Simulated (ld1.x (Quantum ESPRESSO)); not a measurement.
# A TM potential for radium, from input to tests

Aim: build the potential from the settings below, then test how well it stands in for the atom: other configurations, scattering, ghost states and the plane-wave cutoff that it needs.

Method: ld1.x (Quantum ESPRESSO) 7.5, PBE, scalar-relativistic.

## 1. The atom and the settings

The settings as typed:

- element: radium (Ra, Z = 88)
- type: norm-conserving Troullier–Martins (Kleinman–Bylander form)
- frozen core: [Rn]
- valence charge: 2
- reference configuration: 6d0 7s1.5 7p0.5
- partial waves: 7s (bound): rc 3.20 bohr; 6d (bound, empty): rc 4.20 bohr; 7p (bound): rc 3.65 bohr
- local potential: the p channel
- core correction: Bessel-smoothed model core inside 1.75 bohr

An earlier all-electron run gives the scale for the radii.

All-electron outer shells of the reference configuration (PBE, scalar-relativistic, ld1.x):

```json
{"shell": "6s", "level (eV)": "-35.68", "outermost node (bohr)": "0.86", "outermost maximum (bohr)": "1.53"}
{"shell": "6p", "level (eV)": "-17.27", "outermost node (bohr)": "0.98", "outermost maximum (bohr)": "1.84"}
{"shell": "7s", "level (eV)": "-3.67", "outermost node (bohr)": "1.99", "outermost maximum (bohr)": "4.05"}
{"shell": "6d", "level (eV)": "-1.77", "outermost node (bohr)": "1.22", "outermost maximum (bohr)": "2.96"}
{"shell": "7p", "level (eV)": "-1.33", "outermost node (bohr)": "2.55", "outermost maximum (bohr)": "5.67"}
```

## 2. Generating the potential

The input, Ra.in:

```
 &input
   title='Ra', zed=88., rel=1, dft='PBE', iswitch=3,
   config='[Rn] 6d0 7s1.5 7p0.5',
   nld=3, rlderiv=4.55, eminld=-2.0, emaxld=5.0, deld=0.02
 /
 &inputp
   pseudotype=2, tm=.true., lloc=1,
   nlcc=.true., new_core_ps=.true., rcore=1.75,
   file_pseudopw='Ra.UPF', file_wfcaegen='ae.wfc', file_wfcncgen='nc.wfc', file_beta='beta', file_chi='chi'
 /
3
7S  1  0   1.50   0.00  3.20  3.20  0.0
6D  3  2   0.00   0.00  4.20  4.20  0.0
7P  2  1   0.50   0.00  3.65  3.65  0.0
 &test
   configts(1)='6d0 7s1.5 7p0.5'
 /
```

Command:

```console
$ ld1.x < Ra.in > Ra.out
```

What the program wrote to Ra.out (without the banner and most projector matrices):

```text
     Program LD1 v.7.5
     --------------------------- All-electron run ----------------------------

     Ra
     scalar relativistic calculation

     atomic number is 88.00
     dft =PBE   lsd =0 sic =0 latt =0  beta=0.20 tr2=1.0E-14
     Exchange-correlation= PBE
                           (   1   4   3   4   0   0   0)
     mesh =1287 r(mesh) =  99.25211 a.u. xmin = -7.00 dx = 0.01250
     1 Ry =  13.60569312 eV, c = 137.03599908

     n l     nl                  e(Ry)          e(Ha)          e(eV)
     1 0     1S 1( 2.00)     -7661.8532     -3830.9266   -104244.8237
     2 0     2S 1( 2.00)     -1408.0980      -704.0490    -19158.1496
     2 1     2P 1( 6.00)     -1185.8244      -592.9122    -16133.9634
     3 0     3S 1( 2.00)      -349.3240      -174.6620     -4752.7952
     3 1     3P 1( 6.00)      -286.9127      -143.4564     -3903.6468
     4 0     4S 1( 2.00)       -85.7453       -42.8727     -1166.6248
     4 1     4P 1( 6.00)       -65.3351       -32.6676      -888.9298
     3 2     3D 1(10.00)      -229.2016      -114.6008     -3118.4464
     5 0     5S 1( 2.00)       -17.8730        -8.9365      -243.1741
     5 1     5P 1( 6.00)       -11.7847        -5.8924      -160.3391
     4 2     4D 1(10.00)       -43.5869       -21.7935      -593.0303
     6 0     6S 1( 2.00)        -2.6224        -1.3112       -35.6790
     5 2     5D 1(10.00)        -5.1390        -2.5695       -69.9195
     4 3     4F 1(14.00)       -20.0818       -10.0409      -273.2263
     6 1     6P 1( 6.00)        -1.2693        -0.6346       -17.2695
     6 2     6D 1( 0.00)        -0.1304        -0.0652        -1.7748
     7 0     7S 1( 1.50)        -0.2699        -0.1349        -3.6721
     7 1     7P 1( 0.50)        -0.0977        -0.0488        -1.3290

     final scf error:  7.3E-15 reached in  35 iterations

     Etot =  -49948.544940 Ry,  -24974.272470 Ha, -679584.574387 eV

     Ekin =   57794.579271 Ry,   28897.289635 Ha,  786335.309730 eV
     Encl = -125670.255239 Ry,  -62835.127619 Ha,-1709830.927468 eV
     Eh   =   18799.620728 Ry,    9399.810364 Ha,  255781.870461 eV
     Exc  =    -872.489700 Ry,    -436.244850 Ha,  -11870.827110 eV

     normalization and overlap integrals

     s(1S/1S) =  1.000000  <r> =   0.0145  <r2> =    0.0003  r(max) =   0.0087
     s(2S/2S) =  1.000000  <r> =   0.0612  <r2> =    0.0044  r(max) =   0.0516
     s(2P/2P) =  1.000000  <r> =   0.0564  <r2> =    0.0039  r(max) =   0.0438
     s(3S/3S) =  1.000000  <r> =   0.1578  <r2> =    0.0285  r(max) =   0.1455
     s(3P/3P) =  1.000000  <r> =   0.1611  <r2> =    0.0301  r(max) =   0.1474
     s(4S/4S) =  1.000000  <r> =   0.3438  <r2> =    0.1333  r(max) =   0.3239
     s(4P/4P) =  1.000000  <r> =   0.3687  <r2> =    0.1543  r(max) =   0.3448
     s(3D/3D) =  1.000000  <r> =   0.1463  <r2> =    0.0250  r(max) =   0.1207
     s(5S/5S) =  1.000000  <r> =   0.7314  <r2> =    0.5980  r(max) =   0.6857
     s(5P/5P) =  1.000000  <r> =   0.8256  <r2> =    0.7652  r(max) =   0.7673
     s(4D/4D) =  1.000000  <r> =   0.3842  <r2> =    0.1700  r(max) =   0.3491
     s(6S/6S) =  1.000000  <r> =   1.6734  <r2> =    3.1319  r(max) =   1.5260
     s(5D/5D) =  1.000000  <r> =   0.9957  <r2> =    1.1295  r(max) =   0.8804
     s(4F/4F) =  1.000000  <r> =   0.3877  <r2> =    0.1772  r(max) =   0.3081
     s(6P/6P) =  1.000000  <r> =   2.0905  <r2> =    4.9327  r(max) =   1.8407
     s(6D/6D) =  1.000000  <r> =   4.1412  <r2> =   20.7590  r(max) =   2.9599
     s(7S/7S) =  1.000000  <r> =   4.6858  <r2> =   24.7987  r(max) =   4.0457
     s(7P/7P) =  1.000000  <r> =   6.7726  <r2> =   52.2184  r(max) =   5.6699

     ------------------------ End of All-electron run ------------------------

     --------------------- Generating NC pseudopotential ---------------------

      Generating local pot.: lloc=1, matching radius rcloc =   3.6500

      Computing core charge for nlcc:

       r > 1.75 : true rho core
      Core charge pseudized with two Bessel functions
      Integrated core pseudo-charge :  16.67

      Wfc   7S  rcut= 3.231  Using Troullier-Martins method

      Wfc   6D  rcut= 4.148  Using Troullier-Martins method

     ------------------- End of pseudopotential generation -------------------

     [... the all-electron block is printed once more ...]


     Computing logarithmic derivative in   4.55594
     Computing logarithmic derivative in   4.55594
     Computing the partial wave expansion
     R is outside the sphere for l=    0 j= 0.00
       no projector for channel:   1
     R is outside the sphere for l=    2 j= 0.00

     ---------------------- Testing the pseudopotential ----------------------

     Ra
     scalar relativistic calculation

     atomic number is 88.00   valence charge is  2.00
     dft =PBE   lsd =0 sic =0 latt =0  beta=0.20 tr2=1.0E-14
     mesh =1287 r(mesh) =  99.25211 xmin = -7.00 dx = 0.01250

     n l     nl             e AE (Ry)        e PS (Ry)    De AE-PS (Ry)
     3 2     6D   1( 0.00)       -0.13045       -0.13045       -0.00000
     1 0     7S   1( 1.50)       -0.26990       -0.26990       -0.00000
     2 1     7P   1( 0.50)       -0.09768       -0.09770        0.00002

     eps = 1.1E-15  iter =  9

     Etot =  -49948.544940 Ry,  -24974.272470 Ha, -679584.574387 eV
     Etotps =   -21.053785 Ry,     -10.526893 Ha,    -286.451339 eV

     Ekin =       0.298505 Ry,       0.149252 Ha,       4.061361 eV
     Encl =      -1.128860 Ry,      -0.564430 Ha,     -15.358926 eV
     Ehrt =       0.695053 Ry,       0.347526 Ha,       9.456675 eV
     Ecxc =     -20.576192 Ry,     -10.288096 Ha,    -279.953361 eV
     (Ecc =     -19.985731 Ry,      -9.992866 Ha,    -271.919723 eV)
     Epseu=      -0.342290 Ry,      -0.171145 Ha,      -4.657089 eV

     ---------------------- End of pseudopotential test ----------------------
```

Run time: 2.8 s. Hardware: 1 thread of Neoverse-V1, shared host. This counts the later configuration tests of the new file too.

All-electron and pseudo partial waves u(r) = r·R(r), from the program's wave files:

| r (bohr) | 6d AE | 6d PS |
| --- | --- | --- |
| 0.210 | 0.0760 | 0.0011 |
| 0.420 | 0.0348 | 0.0088 |
| 0.630 | -0.1754 | 0.0282 |
| 0.840 | -0.2078 | 0.0624 |
| 1.050 | -0.1126 | 0.1114 |
| 1.260 | 0.0255 | 0.1725 |
| 1.470 | 0.1605 | 0.2406 |
| 1.680 | 0.2744 | 0.3095 |
| 1.890 | 0.3628 | 0.3729 |
| 2.100 | 0.4267 | 0.4263 |
| 2.310 | 0.4700 | 0.4670 |
| 2.520 | 0.4966 | 0.4943 |
| 2.730 | 0.5105 | 0.5095 |
| 2.940 | 0.5148 | 0.5148 |
| 3.150 | 0.5122 | 0.5125 |
| 3.360 | 0.5047 | 0.5049 |
| 3.570 | 0.4938 | 0.4939 |
| 3.780 | 0.4806 | 0.4806 |
| 3.990 | 0.4658 | 0.4658 |
| 4.200 | 0.4500 | 0.4500 |
| 4.410 | 0.4335 | 0.4335 |
| 4.620 | 0.4164 | 0.4164 |
| 4.830 | 0.3989 | 0.3989 |
| 5.040 | 0.3812 | 0.3812 |
| 5.250 | 0.3634 | 0.3634 |
| 5.460 | 0.3457 | 0.3457 |

## 3. Configuration tests

The input, Ra.test.in:

```
 &input
   title='Ra', zed=88., rel=1, dft='PBE', iswitch=2,
   config='[Rn] 6d0 7s1.5 7p0.5'
 /
 &test
   file_pseudo='Ra.UPF', nconf=8,
   configts(1)='6d0 7s1.5 7p0.5',
   configts(2)='6d0 7s2 7p0',
   configts(3)='6d0 7s1 7p0',
   configts(4)='6d0 7s1.5 7p0',
   configts(5)='6d0 7s1 7p1',
   configts(6)='6d0 7s0 7p1',
   configts(7)='6d1 7s0 7p0',
   configts(8)='6d0 7s0 7p2'
 /
```

Command:

```console
$ ld1.x < Ra.test.in > Ra.test.out
```

Ra.test.out, the pseudopotential blocks, each with the warnings that came before it:

```text
     ---------------------- Testing the pseudopotential ----------------------

     Ra
     scalar relativistic calculation

     atomic number is 88.00   valence charge is  2.00
     dft =PBE   lsd =0 sic =0 latt =0  beta=0.20 tr2=1.0E-14
     mesh =1287 r(mesh) =  99.25211 xmin = -7.00 dx = 0.01250

     n l     nl             e AE (Ry)        e PS (Ry)    De AE-PS (Ry)
     3 2     6D   1( 0.00)       -0.13045       -0.13045       -0.00000
     1 0     7S   1( 1.50)       -0.26990       -0.26990       -0.00000
     2 1     7P   1( 0.50)       -0.09768       -0.09770        0.00002

     eps = 1.1E-15  iter =  9

     Etot =  -49948.544939 Ry,  -24974.272470 Ha, -679584.574387 eV
     Etotps =   -21.053785 Ry,     -10.526893 Ha,    -286.451339 eV

     Ekin =       0.298505 Ry,       0.149252 Ha,       4.061361 eV
     Encl =      -1.128860 Ry,      -0.564430 Ha,     -15.358926 eV
     Ehrt =       0.695053 Ry,       0.347526 Ha,       9.456675 eV
     Ecxc =     -20.576192 Ry,     -10.288096 Ha,    -279.953361 eV
     (Ecc =     -19.985731 Ry,      -9.992866 Ha,    -271.919723 eV)
     Epseu=      -0.342290 Ry,      -0.171145 Ha,      -4.657089 eV

     ---------------------- End of pseudopotential test ----------------------

     ---------------------- Testing the pseudopotential ----------------------

     Ra
     [...]
     n l     nl             e AE (Ry)        e PS (Ry)    De AE-PS (Ry)
     3 2     6D   1( 0.00)       -0.09640       -0.09531       -0.00109
     1 0     7S   1( 2.00)       -0.24118       -0.24054       -0.00064
     2 1     7P   1( 0.00)       -0.07414       -0.07442        0.00028

     eps = 2.5E-15  iter =  7

     Etot =  -49948.629694 Ry,  -24974.314847 Ha, -679585.727526 eV
     Etotps =   -21.138326 Ry,     -10.569163 Ha,    -287.601581 eV
     dEtot_ae =      -0.084754 Ry
     dEtot_ps =      -0.084541 Ry,   Delta E=      -0.000213 Ry

     [...]
     ---------------------- End of pseudopotential test ----------------------

     ---------------------- Testing the pseudopotential ----------------------

     Ra
     [...]
     n l     nl             e AE (Ry)        e PS (Ry)    De AE-PS (Ry)
     3 2     6D   1( 0.00)       -0.44988       -0.45299        0.00312
     1 0     7S   1( 1.00)       -0.56642       -0.56852        0.00210
     2 1     7P   1( 0.00)       -0.34223       -0.35221        0.00998  !

     eps = 3.6E-15  iter =  4

     Etot =  -49948.229465 Ry,  -24974.114732 Ha, -679580.282135 eV
     Etotps =   -20.737730 Ry,     -10.368865 Ha,    -282.151185 eV
     dEtot_ae =       0.315475 Ry
     dEtot_ps =       0.316055 Ry,   Delta E=      -0.000581 Ry

     [...]
     ---------------------- End of pseudopotential test ----------------------

     ---------------------- Testing the pseudopotential ----------------------

     Ra
     [...]
     n l     nl             e AE (Ry)        e PS (Ry)    De AE-PS (Ry)
     3 2     6D   1( 0.00)       -0.26505       -0.26517        0.00012
     1 0     7S   1( 1.50)       -0.39858       -0.39865        0.00007
     2 1     7P   1( 0.00)       -0.20243       -0.20309        0.00066

     eps = 4.3E-15  iter =  4

     Etot =  -49948.470269 Ry,  -24974.235134 Ha, -679583.558436 eV
     Etotps =   -20.979048 Ry,     -10.489524 Ha,    -285.434493 eV
     dEtot_ae =       0.074671 Ry
     dEtot_ps =       0.074737 Ry,   Delta E=      -0.000066 Ry

     [...]
     ---------------------- End of pseudopotential test ----------------------

     ---------------------- Testing the pseudopotential ----------------------

     Ra
     [...]
     n l     nl             e AE (Ry)        e PS (Ry)    De AE-PS (Ry)
     3 2     6D   1( 0.00)       -0.16180       -0.16137       -0.00043
     1 0     7S   1( 1.00)       -0.29543       -0.29506       -0.00037
     2 1     7P   1( 1.00)       -0.11853       -0.11794       -0.00058

     eps = 2.3E-15  iter = 15

     Etot =  -49948.457627 Ry,  -24974.228813 Ha, -679583.386435 eV
     Etotps =   -20.966397 Ry,     -10.483198 Ha,    -285.262359 eV
     dEtot_ae =       0.087313 Ry
     dEtot_ps =       0.087388 Ry,   Delta E=      -0.000076 Ry

     [...]
     ---------------------- End of pseudopotential test ----------------------

     Warning: convergence not achieved
     Warning: n=2, l=1 expected 0 nodes, found 1
     ---------------------- Testing the pseudopotential ----------------------

     Ra
     [...]
     n l     nl             e AE (Ry)        e PS (Ry)    De AE-PS (Ry)
     3 2     6D   1( 0.00)       -0.51430       -0.49279       -0.02151  !
     1 0     7S   1( 0.00)       -0.61904       -0.61484       -0.00420
     2 1     7P   1( 1.00)       -0.39418       -0.10286       -0.29132  !

     eps = 4.9E-07  iter =201

     Etot =  -49948.004637 Ry,  -24974.002319 Ha, -679577.223198 eV
     Etotps =   -20.271798 Ry,     -10.135899 Ha,    -275.811864 eV
     dEtot_ae =       0.540302 Ry
     dEtot_ps =       0.781987 Ry,   Delta E=      -0.241685 Ry

     [...]
     ---------------------- End of pseudopotential test ----------------------

     ---------------------- Testing the pseudopotential ----------------------

     Ra
     [...]
     n l     nl             e AE (Ry)        e PS (Ry)    De AE-PS (Ry)
     3 2     6D   1( 1.00)       -0.40653       -0.40465       -0.00188
     1 0     7S   1( 0.00)       -0.53072       -0.53116        0.00044
     2 1     7P   1( 0.00)       -0.31751       -0.31906        0.00155

     eps = 7.5E-18  iter =  7

     Etot =  -49948.109350 Ry,  -24974.054675 Ha, -679578.647888 eV
     Etotps =   -20.616584 Ry,     -10.308292 Ha,    -280.502917 eV
     dEtot_ae =       0.435590 Ry
     dEtot_ps =       0.437201 Ry,   Delta E=      -0.001611 Ry

     [...]
     ---------------------- End of pseudopotential test ----------------------

     BEWARE! Errors in PS-KS equations
     ---------------------- Testing the pseudopotential ----------------------

     Ra
     [...]
     n l     nl             e AE (Ry)        e PS (Ry)    De AE-PS (Ry)
     3 2     6D   1( 0.00)       -0.21885       -0.12299       -0.09585  !
     1 0     7S   1( 0.00)       -0.33993       -0.28512       -0.05481  !
     2 1     7P   1( 2.00)       -0.15347       -0.00000       -0.15347  !

     eps = 6.8E-15  iter = 89

     Etot =  -49948.276131 Ry,  -24974.138065 Ha, -679580.917059 eV
     Etotps =   -20.797637 Ry,     -10.398818 Ha,    -282.966263 eV
     dEtot_ae =       0.268809 Ry
     dEtot_ps =       0.256148 Ry,   Delta E=       0.012660 Ry

     [...]
     ---------------------- End of pseudopotential test ----------------------
```

2 tests gave no usable energy difference (6d0 7s0 7p1; 6d0 7s0 7p2).

Energies count from the reference configuration 6d0 7s1.5 7p0.5; the error is all-electron less pseudo.

| valence configuration | charge | ΔE all-electron (eV) | error AE − PS (meV) |
| --- | --- | --- | --- |
| 6d0 7s2 7p0 | 0 | -1.153 | -2.9 |
| 6d0 7s1 7p0 | +1 | 4.292 | -7.9 |
| 6d0 7s1.5 7p0 | +0.5 | 1.016 | -0.9 |
| 6d0 7s1 7p1 | 0 | 1.188 | -1.0 |
| 6d1 7s0 7p0 | +1 | 5.927 | -22 |

## 4. Logarithmic derivatives

Taken from the files of the generation run. The phase is arctan(r·u′/u) with u = r·R, unwrapped, with energies in Ry. A pole is an energy at which the radial function vanishes at the test radius. The pseudo phase is shifted by a multiple of π to meet the all-electron one at the reference energy. Levels narrower than the energy grid can be missing from the poles. The last column is the largest difference on the grid between −1 and +1 Ry.

```tsv
channel	radius (bohr)	reference (Ry)	poles AE	poles PS	window around the reference with phases within 0.05 rad (Ry)	largest difference near zero (rad)
s	4.56	-0.27	0.40, 3.49	0.40, 3.03	below 1.6	0.006
p	4.56	-0.10	-1.25, 1.16, 4.54	0.12, 1.86, 4.85	-1.0 to 0.0	2.991
d	4.56	-0.13	0.16, 2.47	0.18, 3.13	below 0.6	0.191
```

Phases (rad) along the scan:

```
E (Ry)    p AE     p PS    d AE    d PS
 -2.00   1.395   -1.740   1.409   1.410
 -1.52   1.342   -1.769   1.383   1.383
 -1.04  -1.769   -1.817   1.334   1.336
 -0.56  -1.895   -1.921   1.197   1.202
 -0.08  -2.352   -2.353  -1.079  -1.077
  0.40  -4.303   -6.886  -1.716  -1.690
  0.88  -4.641   -7.632  -2.106  -1.915
  1.36  -4.753   -7.780  -4.191  -3.010
  1.84  -4.851   -7.852  -4.585  -4.386
  2.32  -5.081   -7.906  -4.690  -4.591
  2.80  -7.040   -7.973  -4.757  -4.673
  3.28  -7.666   -8.144  -4.832  -4.730
  3.76  -7.777  -10.327  -5.015  -4.800
  4.24  -7.830  -10.883  -6.891  -5.110
  4.72  -7.868  -10.979  -7.660  -7.678
```

## 5. Cutoff and ghost test in a Bessel basis

This step uses the generator's waves and projectors in a separate script. Basis: spherical Bessel functions vanishing at 20 bohr, q² up to the cutoff; potential fixed at the reference.

All-electron valence levels (Ry): 7s -0.2699, 6d -0.1305, 7p -0.0977. The lowest levels of each channel (Ry) by cutoff; the last column sums, over occupied levels, occupation times the distance from the level at 400 Ry. A positive value at high cutoff is not a bound level.

```csv
cutoff (Ry),s #1,s #2,d #1,p #1,f #1,Σ f·Δε (mRy)
6,-3.7318,-0.2668,-0.1271,-0.0933,0.0659,6.8
8,-3.9651,-0.2687,-0.1303,-0.0948,0.0659,3.1
10,-4.0452,-0.2689,-0.1304,-0.0953,0.0659,2.7
12,-4.1130,-0.2694,-0.1304,-0.0956,0.0659,1.8
15,-4.1581,-0.2697,-0.1304,-0.0963,0.0659,1.0
18,-4.1734,-0.2697,-0.1304,-0.0970,0.0659,0.6
21,-4.1744,-0.2698,-0.1304,-0.0974,0.0659,0.2
400,-4.1818,-0.2699,-0.1304,-0.0976,0.0659,0.0
```

The sum stays within 10 mRy from 6 Ry or less and within 1 mRy from 15 Ry. The sum leaves out empty levels, which can need more. Ghost test: ghost state, bound below the all-electron valence or empty levels of the same l: s at -56.9 eV.

## 6. Outcome

```
                                                quantity                                        value
               cutoffs for 10 and 1 mRy, occupied levels                       6 Ry or less and 15 Ry
                                            bound ghosts                               s at -56.90 eV
                            largest test error (AE − PS)  -22 meV, for 6d1 7s0 7p0 (2 tests unsolved)
largest phase difference near zero energy, channels read                                    2.991 rad
```

In words: It has a bound ghost (s), a state that the atom doesn't have, and that rules the file out. By total energies transferability is good where solved: the largest error is 22 meV on 5.9 eV, for 6d1 7s0 7p0. Atomic tests can pass in spite of a ghost, since they solve only for the levels asked. Of the tests 2 gave no usable energy difference, which is a warning in itself. By its cutoff, 6 Ry or less for the looser tolerance, it is soft on the atom at that tolerance. The slowest occupied level is 7p: taken alone it needs 18 Ry to come within 1 mRy, against 12 Ry for 7s. Near zero energy the largest phase difference among the channels read is 2.99 rad, in the p channel. A step near π is an extra or missing state, not a misfit of shape. The pseudo curves have a pole with no partner nearby in the atom's: p at 0.12 Ry. At positive energy that is a spurious or a displaced resonance. All of this concerns the isolated atom, not yet a solid.
